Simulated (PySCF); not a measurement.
# doublet CH2Se+: levels of theory compared

Wanted: a comparison of 4 runs (UB2PLYP/STO-3G, UB3LYP/STO-3G, UPBE/STO-3G, UPBE0/STO-3G) of doublet CH2Se+. 

Program for the calculation: PySCF 2.14.0.

4 further runs of the same task are left out: 4 set aside as unsound or not needed.

### Step 1. The structure to begin with

CH2Se+: 4 atoms, total charge +1, spin state doublet. As SMILES of the parent species, `C=[Se]`. The coordinates come from a PBE0-D4/def2-TZVP relaxation. That shape belongs to the parent species and isn't relaxed for this state.

Bond lengths: C1–Se2 1.741 Å, C1–H3 1.087 Å, C1–H4 1.087 Å. Angles: Se2–C1–H3 121.8°, Se2–C1–H4 121.8°, H3–C1–H4 116.4°.

### Step 2. The energy at UB2PLYP/STO-3G (run 1)

Input file run.py:

```python
from pyscf import gto, dft, mp

mol = gto.M(
    atom='C -0.129440 -0.027430 -0.068180; Se 1.384110 0.293380 0.729180; H -0.586530 -1.013730 -0.053570; H -0.668140 0.747780 -0.607410',
    max_memory=1860,
    charge=1,
    spin=1,
    verbose=3,
    basis='sto-3g',
)

mf = dft.UKS(mol, xc='0.53*HF + 0.47*B88, 0.73*LYP')
mf.grids.level = 5
mf.conv_tol = 1e-10
mf.kernel()
if not mf.converged:
    mf = mf.newton().run(mf.mo_coeff, mf.mo_occ)

pt = mp.MP2(mf, frozen=10).run()
e_final = mf.e_tot + 0.27 * pt.e_corr
print('PT2 part  %.8f' % (0.27 * pt.e_corr))
print(f'total energy: {e_final:.8f} hartree')
```

Launch:

```
$ OMP_NUM_THREADS=1 python run.py
```

Output:

```text
WARN: HOMO -0.432094179728767 >= LUMO -0.432094179728771

converged SCF energy = -2412.98601789054  <S^2> = 0.90456065  2S+1 = 2.1490097
E(UMP2) = -2413.09862416072  E_corr = -0.112606270178472
E(SCS-UMP2) = -2413.10282226361  E_corr = -0.116804373072445
PT2 part  -0.03040369
total energy: -2413.01642158 hartree
```

Wall time 6.6 s (1 thread of Arm Neoverse V1, shared host); peak memory 0.23 GiB.

### Step 3. A single-point energy at UB3LYP/STO-3G (run 2)

Input file start.xyz:

```xyz
4

C     -0.129440    -0.027430    -0.068180
Se     1.384110     0.293380     0.729180
H     -0.586530    -1.013730    -0.053570
H     -0.668140     0.747780    -0.607410
```

Input file input.py:

```python
from pyscf import gto, dft

system = gto.Mole()
system.atom = 'start.xyz'
system.verbose = 3
system.basis = 'sto-3g'
system.charge = 1
system.max_memory = 1860
system.spin = 1
system.build()

mf = dft.UKS(system, xc='b3lyp')
mf.grids.level = 5
mf.conv_tol = 1e-10
mf.kernel()
if not mf.converged:
    mf = mf.newton().run(mf.mo_coeff, mf.mo_occ)

energy = mf.e_tot
print('Final energy', energy)
```

Launch:

```
$ OMP_NUM_THREADS=1 python input.py
```

Output:

```text
WARN: HOMO -0.437155246059526 >= LUMO -0.437155246059531

converged SCF energy = -2413.3815794485  <S^2> = 0.77448926  2S+1 = 2.0243411
Final energy -2413.381579448499
```

It took 6 s on 1 thread of Arm Neoverse V1, shared host; peak memory 0.23 GiB.

Run 3 isn't shown in full; the table further down has it.

### Step 4. The energy at UPBE0/STO-3G (run 4)

Input file input.py:

```python
from pyscf import gto, dft

mol = gto.Mole()
mol.atom = '''
C     -0.244606    -0.051835    -0.128842
Se     2.615589     0.554408     1.377950
H     -1.108381    -1.915672    -0.101233
H     -1.262602     1.413099    -1.147839
'''
mol.basis = 'sto-3g'
mol.unit = 'bohr'
mol.charge = 1
mol.verbose = 4
mol.spin = 1
mol.max_memory = 1860
mol.build()

ks = dft.UKS(mol, xc='pbe0')
ks.grids.level = 5
ks.conv_tol = 1e-10
ks.kernel()
if not ks.converged:
    ks = ks.newton().run(ks.mo_coeff, ks.mo_occ)

e_tot = ks.e_tot
print('Final energy', e_tot)
```

Launch:

```
$ OMP_NUM_THREADS=1 python input.py
```

Output:

```text
PySCF version 2.14.0

[INPUT] num. atoms = 4
[INPUT] num. electrons = 41
[INPUT] charge = 1
[INPUT] spin (= nelec alpha-beta = 2S) = 1
[INPUT] symmetry False subgroup None
[INPUT] Mole.unit = bohr
[INPUT] Symbol           X                Y                Z      unit          X                Y                Z       unit  Magmom
[INPUT]  1 C     -0.129439920854  -0.027429900728  -0.068180250209 AA   -0.244606000000  -0.051835000000  -0.128842000000 Bohr   0.0
[INPUT]  2 Se     1.384110091933   0.293380079152   0.729179737787 AA    2.615589000000   0.554408000000   1.377950000000 Bohr   0.0
[INPUT]  3 H     -0.586529966217  -1.013729965998  -0.053570196593 AA   -1.108381000000  -1.915672000000  -0.101233000000 Bohr   0.0
[INPUT]  4 H     -0.668140204862   0.747779787574  -0.607410240605 AA   -1.262602000000   1.413099000000  -1.147839000000 Bohr   0.0

nuclear repulsion = 82.5950500935113
number of shells = 13
number of NR pGTOs = 75
number of NR cGTOs = 25
basis = sto-3g
ecp = {}

[... 33 lines left out ...]
WARN: HOMO -0.439815599460391 >= LUMO -0.439815599460404
[... 50 lines left out ...]
converged SCF energy = -2413.13331025841  <S^2> = 0.79099909  2S+1 = 2.0405873
Final energy -2413.1333102584113
```

It took 5.4 s on 1 thread of Arm Neoverse V1, shared host; peak memory 0.23 GiB.

### Step 5. Overview of the runs

| run | level | frozen core orbitals | energy (Eh) | HOMO energy (eV) | LUMO energy (eV) | ⟨S²⟩ | wall time |
| --- | --- | --- | --- | --- | --- | --- | --- |
| 1 | UB2PLYP/STO-3G | 10 | -2413.016422 | -15.97 | -8.59 | 0.905 | 6.6 s |
| 2 | UB3LYP/STO-3G | – | -2413.381579 | -14.43 | -10.73 | 0.774 | 6 s |
| 3 | UPBE/STO-3G | – | -2412.922533 | -13.39 | -11.61 | 0.763 | 5.1 s |
| 4 | UPBE0/STO-3G | – | -2413.133310 | -14.79 | -10.41 | 0.791 | 5.4 s |

### Step 6. Results

```
                                 quantity           value
                      run 4: total energy  -2413.13331 Eh
run 4: HOMO energy (highest over α and β)       -14.79 eV
 run 4: LUMO energy (lowest over α and β)       -10.41 eV
                              run 4: ⟨S²⟩           0.791
```

What this shows: Totals of different functionals can't be ranked against each other. In runs 1, 2, 3, 4 the basis is minimal, so the values are rough. Spin contamination of the reference: run 1 ⟨S²⟩ = 0.90. All runs together took 23 s, the longest 6.6 s.
